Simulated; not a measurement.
# Ca3W2: one candidate of a structure search, part 2 of 2

Where does this trial cell of Ca3W2 go when cell and atoms are let free?

DFT PBE, scalar-relativistic, plane waves, PAW. Earlier steps stand in the parts before.

### Step 4. Final relaxation

The end of the coarse run is made exact in the group found at a tolerance of 0.06 Å and reduced to its primitive cell.

The input, input.yaml:

```yaml
crystal:
  lattice:
    - [4.5871857359, 0.0, 0.0]
    - [0.0, 5.6041576473, 0.0]
    - [0.0, 0.0, 6.8820167485]
  atoms:
    - { symbol: Ca, position: [0.0, 0.0, 0.3857871127] }
    - { symbol: Ca, position: [0.0, 0.5, 0.1196857623] }
    - { symbol: Ca, position: [0.0, 0.0, 0.8240086217] }
    - { symbol: W, position: [0.5, 0.5, 0.5652542511] }
    - { symbol: W, position: [0.0, 0.5, 0.6052642422] }
basis:
  ecutwfc: 420
kpoints:
  mp_grid: { grid: [8, 8, 6] }
hamiltonian:
  xc: pbe
scf:
  occupations: { method: gaussian, width: 0.1 }
output:
  forces: true
  stress: true
  eigenvalues: true
relax:
  adjacent_minimum: "off"
  f_tol: 0.01
  max_steps: 80
  cell: { stress_tol: 0.05 }
```

On the command line:

```console
$ dft run input.yaml --threads 1 --pin off --max-ram 2560MiB --backend cpu --events-out ev --progress --plain --runs-dir out
```

The log of the run:

```text
Warning: RAYON_NUM_THREADS=1 ignored (pool sized by the plan → 1); use --threads N
Engine: dft, x86_64-unknown-linux-gnu
Pseudopotentials: kind: paw
Pseudopotential: Ca, paw, valence charge 10, recommended cutoff 420 eV (normal), Ca.paw
Pseudopotential: W, paw, valence charge 14, recommended cutoff 420 eV (normal), W.paw
Functional definition: PBE
  parameter kappa = 0.804
  parameter beta = 0.06672455060314922
  exchange = pbe_x(kappa = kappa, mu = beta*pi^2/3)
  correlation = pbe_c(beta = beta)
Crystal: 5 atoms, lattice volume = 176.918 Å³
Basis set: ecut = 420 eV, 3455 PW (Γ), exchange–correlation on 64×80×96 points (8 copies of the dense FFT grid, shifted against one another)
Bands: 35, of which v1, the nominal top of the filled ones, is band 29 counted from 1 (28 counted from 0)
Symmetry: 4 space group operations
Space group: Pmm2 (ITA 25), of the structure as read, at distance tolerance 5.6e-5 Å
k-points: 100 of 384 (time reversal used)
Non-local potential: Ca, projectors of the file, l = 0: 3, l = 1: 2, l = 2: 2
Non-local potential: W, projectors of the file, l = 0: 3, l = 1: 2, l = 2: 2, l = 3: 1
PAW form: soft (Blöchl's): semilocal exchange-correlation on the pseudo side does not see the compensation charge
PAW one-centre angular grid: Ca, 110 points (default); XC on 64 Gauss nodes
PAW one-centre angular grid: W, 590 points (default); XC on 64 Gauss nodes
Initial density: superposition of atomic densities (neutral atoms: chi_scale 0, normalization atom), corrected by the library's trained network
Initial wavefunctions: pseudopotential atomic-orbital guess
Functional: x = pbe(κ = 0.804, μ = 0.2195149727645171), c = pbe(β = 0.06672455060314922)
SCF iter   1: F=—  HF=-26213.909260 eV  |F-HF|=—  |Δ(HF+E_count)|=         —  Δρ=1.01e-2  dr2=3.67e-1  ethr=1.77e-3  ⟨swp⟩=8.6  Hψ=16746  notcnv=0
preconditioner: auto → Kerker (q_TF=auto, 2.266 Å⁻¹)  [metal: Δε(μ)=0.003 eV  Ē_g=2.841 eV  σ=0.100 eV  W_gap=0.02  n_scr=34 (ndim 8)  ℏωp=11.8 eV  f_vac=0.007  D(μ)=5.80/eV (n_scr^D=42)]
SCF iter   2: F=—  HF=-26213.874355 eV  |F-HF|=—  |Δ(HF+E_count)|=   3.49e-2  Δρ=5.44e-3  dr2=9.84e-2  ethr=6.32e-4  ⟨swp⟩=1.1  Hψ=4310  notcnv=0  defer=3
SCF iter   3: F=—  HF=-26213.863152 eV  |F-HF|=—  |Δ(HF+E_count)|=   1.12e-2  Δρ=1.25e-3  dr2=7.90e-3  ethr=1.70e-4  ⟨swp⟩=2.0  Hψ=4360  notcnv=0  defer=3
SCF iter   4: F=—  HF=-26213.862924 eV  |F-HF|=—  |Δ(HF+E_count)|=   2.28e-4  Δρ=6.38e-4  dr2=2.71e-3  ethr=1.36e-5  ⟨swp⟩=2.0  Hψ=4035  notcnv=0  defer=3
SCF iter   5: F=—  HF=-26213.862741 eV  |F-HF|=—  |Δ(HF+E_count)|=   1.83e-4  Δρ=1.77e-4  dr2=1.25e-4  ethr=4.67e-6  ⟨swp⟩=2.0  Hψ=3995  notcnv=0  defer=3
SCF iter   6: F=—  HF=-26213.862774 eV  |F-HF|=—  |Δ(HF+E_count)|=   3.36e-5  Δρ=6.61e-5  dr2=1.70e-5  ethr=2.16e-7  ⟨swp⟩=2.0  Hψ=4279  notcnv=0  defer=3
SCF iter   7: F=—  HF=-26213.862735 eV  |F-HF|=—  |Δ(HF+E_count)|=   4.00e-5  Δρ=2.49e-5  dr2=2.43e-6  ethr=2.94e-8  ⟨swp⟩=2.0  Hψ=4189  notcnv=0  defer=56
SCF iter   8: F=—  HF=-26213.862735 eV  |F-HF|=—  |Δ(HF+E_count)|=   4.24e-7  Δρ=7.89e-6  dr2=3.28e-7  ethr=4.19e-9  ⟨swp⟩=2.0  Hψ=4185  notcnv=0  defer=56
SCF iter   9: F=-26213.862735 eV  HF=-26213.862735 eV  |F-HF|=3.89e-9  |Δ(HF+E_count)|=   1.57e-8  Δρ=2.43e-6  dr2=3.07e-8  ethr=1.72e-10  ⟨swp⟩=8.7  Hψ=13617  notcnv=0
SCF 1 converged in 9 iterations: F = -26213.862735 eV  dr2 = 3.07e-8
relax step   1: F+E_penalty+E_count = -26213.86273494 eV  Δ(F+E_penalty+E_count) = +0.000e0 eV  max|allowed force component| = 1.688e-1 eV/Å  Δτ_max = 0.0000 Å  P = +0.398 GPa  Ω = 176.918 Å³  (9 SCF iters, dr2 threshold 1.00e-7 eV, accepted)
Crystal: 5 atoms, lattice volume = 178.423 Å³
Basis set: ecut = 420 eV, 3475 PW (Γ), exchange–correlation on 64×80×96 points (8 copies of the dense FFT grid, shifted against one another)
Initial density: handed on by an earlier stage of this run
Initial wavefunctions: those handed on with the density
iter 1 solved again at ethr=1.83e-5 eV; its pass at ethr=3.10e-3 eV (dr2=1.06e-2 eV) is discarded
SCF iter   1: F=—  HF=-26213.880704 eV  |F-HF|=—  |Δ(HF+E_count)|=         —  Δρ=1.98e-3  dr2=1.08e-2  ethr=1.83e-5  ⟨swp⟩=1.6  Hψ=17879  notcnv=0
preconditioner: auto → Kerker (q_TF=auto, 2.262 Å⁻¹)  [metal: Δε(μ)=0.006 eV  Ē_g=2.834 eV  σ=0.100 eV  W_gap=0.04  n_scr=34 (ndim 8)  ℏωp=11.8 eV  f_vac=0.001  D(μ)=5.15/eV (n_scr^D=38)]
SCF iter   2: F=—  HF=-26213.879055 eV  |F-HF|=—  |Δ(HF+E_count)|=   1.65e-3  Δρ=1.09e-3  dr2=3.14e-3  ethr=1.83e-5  ⟨swp⟩=1.0  Hψ=3504  notcnv=0
SCF iter   3: F=—  HF=-26213.878421 eV  |F-HF|=—  |Δ(HF+E_count)|=   6.34e-4  Δρ=2.52e-4  dr2=2.66e-4  ethr=5.41e-6  ⟨swp⟩=2.0  Hψ=4302  notcnv=0
SCF iter   4: F=—  HF=-26213.878385 eV  |F-HF|=—  |Δ(HF+E_count)|=   3.55e-5  Δρ=1.03e-4  dr2=6.02e-5  ethr=4.59e-7  ⟨swp⟩=1.6  Hψ=3591  notcnv=0
SCF iter   5: F=—  HF=-26213.878388 eV  |F-HF|=—  |Δ(HF+E_count)|=   2.63e-6  Δρ=4.28e-5  dr2=1.14e-5  ethr=1.04e-7  ⟨swp⟩=1.9  Hψ=3876  notcnv=0
SCF iter   6: F=—  HF=-26213.878387 eV  |F-HF|=—  |Δ(HF+E_count)|=   5.37e-7  Δρ=1.74e-5  dr2=1.69e-6  ethr=1.97e-8  ⟨swp⟩=2.0  Hψ=4035  notcnv=0
SCF iter   7: F=-26213.878387 eV  HF=-26213.878387 eV  |F-HF|=8.31e-9  |Δ(HF+E_count)|=   4.56e-9  Δρ=4.42e-6  dr2=6.91e-8  ethr=8.62e-10  ⟨swp⟩=6.8  Hψ=13680  notcnv=0
SCF 2 converged in 7 iterations: F = -26213.878387 eV  dr2 = 6.91e-8
relax step   2: F+E_penalty+E_count = -26213.87838712 eV  Δ(F+E_penalty+E_count) = -1.565e-2 eV  max|allowed force component| = 1.898e-1 eV/Å  Δτ_max = 0.0430 Å  P = -0.180 GPa  Ω = 178.423 Å³  energy of the carried Pulay correction = -1.344e-4 eV  (7 SCF iters, dr2 threshold 5.00e-7 eV, accepted)
Crystal: 5 atoms, lattice volume = 179.005 Å³
Basis set: ecut = 420 eV, 3495 PW (Γ), exchange–correlation on 64×80×96 points (8 copies of the dense FFT grid, shifted against one another)
iter 1 solved again at ethr=1.45e-4 eV; its pass at ethr=3.10e-3 eV (dr2=8.39e-2 eV) is discarded
SCF iter   1: F=—  HF=-26213.898351 eV  |F-HF|=—  |Δ(HF+E_count)|=         —  Δρ=5.44e-3  dr2=8.34e-2  ethr=1.45e-4  ⟨swp⟩=1.1  Hψ=17609  notcnv=0
preconditioner: auto → Kerker (q_TF=auto, 2.261 Å⁻¹)  [metal: Δε(μ)=0.004 eV  Ē_g=2.844 eV  σ=0.100 eV  W_gap=0.02  n_scr=34 (ndim 8)  ℏωp=11.8 eV  f_vac=0.002  D(μ)=5.73/eV (n_scr^D=38)]
SCF iter   2: F=—  HF=-26213.885695 eV  |F-HF|=—  |Δ(HF+E_count)|=   1.27e-2  Δρ=2.93e-3  dr2=2.15e-2  ethr=1.44e-4  ⟨swp⟩=1.1  Hψ=3511  notcnv=0
SCF iter   3: F=—  HF=-26213.880574 eV  |F-HF|=—  |Δ(HF+E_count)|=   5.12e-3  Δρ=7.20e-4  dr2=1.82e-3  ethr=3.71e-5  ⟨swp⟩=2.0  Hψ=4338  notcnv=0
SCF iter   4: F=—  HF=-26213.880494 eV  |F-HF|=—  |Δ(HF+E_count)|=   7.94e-5  Δρ=2.29e-4  dr2=2.44e-4  ethr=3.15e-6  ⟨swp⟩=2.0  Hψ=4031  notcnv=0
SCF iter   5: F=—  HF=-26213.880489 eV  |F-HF|=—  |Δ(HF+E_count)|=   5.27e-6  Δρ=8.57e-5  dr2=4.76e-5  ethr=4.21e-7  ⟨swp⟩=2.0  Hψ=4194  notcnv=0
SCF iter   6: F=—  HF=-26213.880488 eV  |F-HF|=—  |Δ(HF+E_count)|=   1.24e-6  Δρ=3.82e-5  dr2=7.66e-6  ethr=8.21e-8  ⟨swp⟩=2.0  Hψ=4960  notcnv=0
SCF iter   7: F=-26213.880487 eV  HF=-26213.880487 eV  |F-HF|=9.57e-8  |Δ(HF+E_count)|=   4.53e-7  Δρ=1.23e-5  dr2=4.66e-7  ethr=8.62e-10  ⟨swp⟩=5.1  Hψ=15493  notcnv=0
SCF 3 converged in 7 iterations: F = -26213.880487 eV  dr2 = 4.66e-7
relax step   3: F+E_penalty+E_count = -26213.88048715 eV  Δ(F+E_penalty+E_count) = -2.100e-3 eV  max|allowed force component| = 1.781e-1 eV/Å  Δτ_max = 0.1214 Å  P = -0.554 GPa  Ω = 179.005 Å³  energy of the carried Pulay correction = -1.861e-4 eV  (7 SCF iters, dr2 threshold 5.00e-7 eV, accepted)
[... 12 lines left out ...]
relax step   4: F+E_penalty+E_count = -26213.89324160 eV  Δ(F+E_penalty+E_count) = -1.275e-2 eV  max|allowed force component| = 9.398e-2 eV/Å  Δτ_max = 0.0756 Å  P = -0.258 GPa  Ω = 179.058 Å³  energy of the carried Pulay correction = -1.908e-4 eV  (7 SCF iters, dr2 threshold 5.00e-7 eV, accepted)
[... 11 lines left out ...]
relax step   5: F+E_penalty+E_count = -26213.89686271 eV  Δ(F+E_penalty+E_count) = -3.621e-3 eV  max|allowed force component| = 2.156e-2 eV/Å  Δτ_max = 0.0276 Å  P = -0.041 GPa  Ω = 177.815 Å³  energy of the carried Pulay correction = -8.021e-5 eV  (6 SCF iters, dr2 threshold 5.00e-7 eV, accepted)
[... 11 lines left out ...]
relax step   6: F+E_penalty+E_count = -26213.89706831 eV  Δ(F+E_penalty+E_count) = -2.056e-4 eV  max|allowed force component| = 1.417e-2 eV/Å  Δτ_max = 0.0106 Å  P = +0.020 GPa  Ω = 177.492 Å³  energy of the carried Pulay correction = -5.140e-5 eV  (7 SCF iters, dr2 threshold 2.91e-8 eV, accepted)
[... 10 lines left out ...]
relax step   7: F+E_penalty+E_count = -26213.89709776 eV  Δ(F+E_penalty+E_count) = -2.945e-5 eV  max|allowed force component| = 1.672e-3 eV/Å  Δτ_max = 0.0042 Å  P = -0.002 GPa  Ω = 177.591 Å³  energy of the carried Pulay correction = -6.022e-5 eV  (6 SCF iters, dr2 threshold 1.26e-8 eV, accepted)
Initial wavefunctions: pseudopotential atomic-orbital guess (no wavefunctions were taken with the density)
iter 1 solved again at ethr=7.04e-6 eV; its pass at ethr=3.10e-3 eV (dr2=4.08e-3 eV) is discarded
SCF iter   1: F=—  HF=-26213.897179 eV  |F-HF|=—  |Δ(HF+E_count)|=         —  Δρ=3.27e-5  dr2=7.36e-8  ethr=7.04e-6  ⟨swp⟩=2.7  Hψ=23489  notcnv=0
eigensolver tolerance schedule: the retry pair's looser diagonalisation over-reported the residual by 55450.43 of it (diagonalisation noise at an unbounded share of the residual, at the tolerance the schedule requests for it); recorded, not acted on — ethr = c·dr2/N_el stays at c = 1.0e-1
preconditioner: auto → Kerker (q_TF=auto, 2.264 Å⁻¹)  [metal: Δε(μ)=0.004 eV  Ē_g=2.896 eV  σ=0.100 eV  W_gap=0.02  n_scr=34 (ndim 8)  ℏωp=11.8 eV  f_vac=0.000  D(μ)=5.72/eV (n_scr^D=38)]
SCF iter   2: F=—  HF=-26213.897153 eV  |F-HF|=—  |Δ(HF+E_count)|=   2.60e-5  Δρ=1.66e-5  dr2=2.37e-8  ethr=1.27e-10  ⟨swp⟩=3.8  Hψ=9006  notcnv=0
SCF iter   3: F=—  HF=-26213.897160 eV  |F-HF|=—  |Δ(HF+E_count)|=   6.81e-6  Δρ=4.37e-6  dr2=4.98e-9  ethr=4.09e-11  ⟨swp⟩=2.1  Hψ=4076  notcnv=0
SCF iter   4: F=—  HF=-26213.897161 eV  |F-HF|=—  |Δ(HF+E_count)|=   4.88e-7  Δρ=4.47e-7  dr2=1.31e-9  ethr=8.58e-12  ⟨swp⟩=1.9  Hψ=3847  notcnv=0
SCF iter   5: F=—  HF=-26213.897161 eV  |F-HF|=—  |Δ(HF+E_count)|=  9.82e-11  Δρ=2.39e-7  dr2=3.74e-10  ethr=2.26e-12  ⟨swp⟩=1.7  Hψ=3752  notcnv=0
SCF iter   6: F=-26213.897161 eV  HF=-26213.897161 eV  |F-HF|=1.82e-11  |Δ(HF+E_count)|=  1.78e-10  Δρ=7.75e-8  dr2=3.11e-11  ethr=1.00e-12  ⟨swp⟩=4.5  Hψ=13977  notcnv=0
SCF 8 converged in 6 iterations: F = -26213.897161 eV  dr2 = 3.11e-11
relax step   8: F+E_penalty+E_count = -26213.89716075 eV  Δ(F+E_penalty+E_count) = -6.300e-5 eV  max|allowed force component| = 1.692e-3 eV/Å  Δτ_max = 0.0000 Å  P = -0.002 GPa  Ω = 177.591 Å³  stress off target by 5.14e-3 GPa  SCF on the basis re-selected at this cell (its energy is not comparable with the rows above)  (6 SCF iters)
basis re-selected at this cell: Δ(F+E_penalty+E_count) = -6.300e-5 eV, ΔP = -0.000 GPa vs the last step (what re-selecting the basis moved, of the pressure what is left beyond the Pulay correction that the steps carried, after the strain that the cell walked since its last selection, with what the two solves' SCF thresholds leave and, on support functions, any second-order correction that the steps lacked; it is no measure of the basis error at this ecutwfc). This SCF's stress stands 5.14e-3 GPa from its target on what of the cell is left free (relax.cell.stress_tol is 5.00e-2 GPa) and its largest allowed force component is 1.69e-3 eV/Å (relax.f_tol is 1.00e-2 eV/Å): within both
SCF converged after 6 iterations
Free energy (F): -26213.897161 eV
Harris-Foulkes:  -26213.897161 eV  (|F-HF|=1.82e-11)
Internal energy: -26213.868547 eV  (E = F + TS)
E sigma→0 (E₀):  -26213.882854 eV
Entropy (-TS):   -0.028614 eV (-5.723 meV/atom)
Fermi energy:    6.787904 eV
--- Per-component energies (eV) ---
  E_band       = -1045.442540
  E_kinetic    = 1724.175656
  E_local      = -6147.478830  (includes V_loc(G=0)·N_el)
  E_nonlocal   = 200.518687
  E_hartree    = 2301.129405
  E_xc         = -936.922883
  E_vxc        = -979.750572  (∫ρ·V_xc dr)
  E_paw        = -19701.582914  (= ΣΔE_a)
  E_vpaw       = -445.166315  (= ΣTr[D̂ρ^β])
  E_aug_tail   = -0.000137  (compensation charges beyond the density's cutoff)
  E_ewald      = -3653.707531
  E_smearing   = -0.028614  (= −TS)
  E_closure    = 0.000000  (closes the sum)
  Σ components = -26213.897161   (vs F -26213.897161, Δ=0.00e0)
--- Forces (eV/Å), atoms counted from 1 ---
  atom   1  Ca    -0.00000000     0.00000000     0.00013159
  atom   2  Ca    -0.00000000     0.00000000    -0.00038702
  atom   3  Ca     0.00000000     0.00000000    -0.00057020
  atom   4  W      0.00000000    -0.00000000     0.00169238
  atom   5  W     -0.00000000     0.00000000    -0.00086735
  max |Σ_I F_I| component: 6.00e-7 eV/Å
--- Stress (GPa, compression-positive) ---
       -0.005145       0.000000       0.000000
        0.000000      -0.000923       0.000000
        0.000000       0.000000      -0.000850
  P = ⅓ Tr σ = -0.0023 GPa (-0.023 kbar)
--- Band table (eV; the first three rows and the last of 100) ---
  k-point 0: bands = ["-67.1742", "-66.4167", "-35.0950", "-34.6863", "-34.6285", "-32.9831", "-31.4373", "-31.4302", "-30.6398", "-30.6285", "-29.3815", "-16.2280", "-16.1063", "-16.0065", "-15.9704", "-15.6971", "-15.6434", "-15.5975", "-15.5695", "-15.5449", "1.2903", "2.9128", "3.4494", "3.5372", "5.0487", "5.6427", "5.7227", "6.1761", "6.8689", "7.3514", "7.9674", "8.0489", "8.2870", "8.7599", "8.8690"]
  k-point 1: bands = ["-67.1742", "-66.4167", "-35.0950", "-34.6858", "-34.6291", "-32.9831", "-31.4373", "-31.4301", "-30.6397", "-30.6285", "-29.3815", "-16.2276", "-16.1063", "-16.0077", "-15.9584", "-15.6964", "-15.6442", "-15.6052", "-15.5623", "-15.5572", "1.3166", "2.9734", "3.4502", "3.5439", "4.9566", "5.3694", "5.6509", "6.5643", "6.9390", "7.3488", "8.0002", "8.0595", "8.3440", "8.8097", "8.8437"]
  k-point 2: bands = ["-67.1742", "-66.4167", "-35.0950", "-34.6848", "-34.6302", "-32.9831", "-31.4373", "-31.4301", "-30.6396", "-30.6285", "-29.3814", "-16.2268", "-16.1063", "-16.0094", "-15.9325", "-15.6949", "-15.6458", "-15.6155", "-15.5842", "-15.5527", "1.3693", "3.1473", "3.4519", "3.5575", "4.4618", "5.3567", "5.6675", "6.9112", "7.0972", "7.3394", "8.0805", "8.1461", "8.4168", "8.5682", "8.6778"]
  k-point 99: bands = ["-67.1138", "-66.4829", "-35.0939", "-34.6846", "-34.6310", "-31.5319", "-31.3672", "-31.3588", "-31.1234", "-30.7224", "-30.7076", "-16.2191", "-16.1156", "-15.9938", "-15.9573", "-15.7057", "-15.6579", "-15.5980", "-15.5807", "-15.5705", "4.6982", "4.9259", "5.1479", "5.3436", "5.3497", "5.5672", "5.8653", "6.2325", "6.4037", "6.8736", "7.3941", "7.4429", "7.5102", "7.6531", "7.6948"]
--- Relaxed structure (7 steps of the walk, 7 accepted, 1 SCFs on fresh bases) ---
  F+E_penalty+E_count = -26213.89716075 eV   max|allowed force component| = 1.692e-3 eV/Å   (the final SCF, on the basis selected at the relaxed cell)
  cell:  # Å, volume = 177.5909 Å³
    - [4.611106375910841, -1.8884721832226593e-33, 2.517962910963546e-33]
    - [-2.3071435160111658e-33, 5.623059971393348, -4.320836744230277e-19]
    - [3.7776239993371606e-33, -5.306073225055185e-19, 6.849245747828979]
  atoms:
    - { symbol: Ca, position: [4.276423536147513e-50, -2.8376993611271287e-19, 0.3816243585090002] }
    - { symbol: Ca, position: [1.0691058840368783e-50, 0.49999999999999994, 0.1007514645790453] }
    - { symbol: Ca, position: [1.7105694144590052e-49, -3.5342614219981592e-19, 0.8188240479752246] }
    - { symbol: W, position: [0.49999999999999994, 0.49999999999999994, 0.5986253858007171] }
    - { symbol: W, position: [0.0, 0.49999999999999994, 0.6001747331360122] }
```

Run time: 13 min. Hardware: 1 thread of Intel Xeon at 2.50GHz (Skylake/Cascade Lake), shared host; peak memory 0.73 GiB.

Step by step:

| step | energy from step 1 (eV/cell) | largest force component (eV/Å) | pressure (GPa) | volume (Å³) |
| --- | --- | --- | --- | --- |
| 1 | 0.0000 | 0.1688 | 0.40 | 176.92 |
| 2 | -0.0157 | 0.1898 | -0.18 | 178.42 |
| 3 | -0.0178 | 0.1781 | -0.55 | 179.01 |
| 4 | -0.0305 | 0.0940 | -0.26 | 179.06 |
| 5 | -0.0341 | 0.0216 | -0.04 | 177.81 |
| 6 | -0.0343 | 0.0142 | 0.02 | 177.49 |
| 7 | -0.0344 | 0.0017 | 0.00 | 177.59 |
| 8 | -0.0344 | 0.0017 | 0.00 | 177.59 |

Step 1 is the start. Step 8 repeats the geometry before it on a plane-wave basis chosen anew for that cell, so its energy need not be comparable with the rows above.

|  | before | after | change |
| --- | --- | --- | --- |
| a (Å) | 4.587 | 4.611 | +0.5 % |
| b (Å) | 5.604 | 5.623 | +0.3 % |
| c (Å) | 6.882 | 6.849 | -0.5 % |
| volume (Å³/atom) | 35.38 | 35.52 | +0.4 % |
| shortest distance (Å) | 2.310 | 2.306 | -0.2 % |
| space group (0.01 Å) | Pmm2 | Pmm2 | same |

Forces and stress were held to the start's 4 operations: a distortion of lower symmetry was not tested.

### Step 5. Outcome

This closing draws on all 2 parts. Changes of volume or cell count from the first structure of part 1.

| quantity | value |
| --- | --- |
| symmetry at the end (tolerance 0.05 Å) | space group Pmmm (No. 47) |
| conventional cell | a = 4.611 Å, b = 5.623 Å, c = 6.849 Å, α = 90.00°, β = 90.00°, γ = 90.00° |
| volume | 35.52 Å³/atom |
| energy over the elements | +1.27 eV/atom |
| gap on the mesh | none (metal) |

In words: The symmetry goes from space group Pmm2 (No. 25) to space group Pmmm (No. 47) (read at 0.05 Å; 0.001 Å gives Pmm2 (No. 25)), and the volume per atom grows by 24.6 % from the first guess. With a positive formation energy it can't be a ground state. No finished test with a distortion of lower symmetry is shown, so the end may be a saddle point. The runs treat W without spin-orbit coupling.
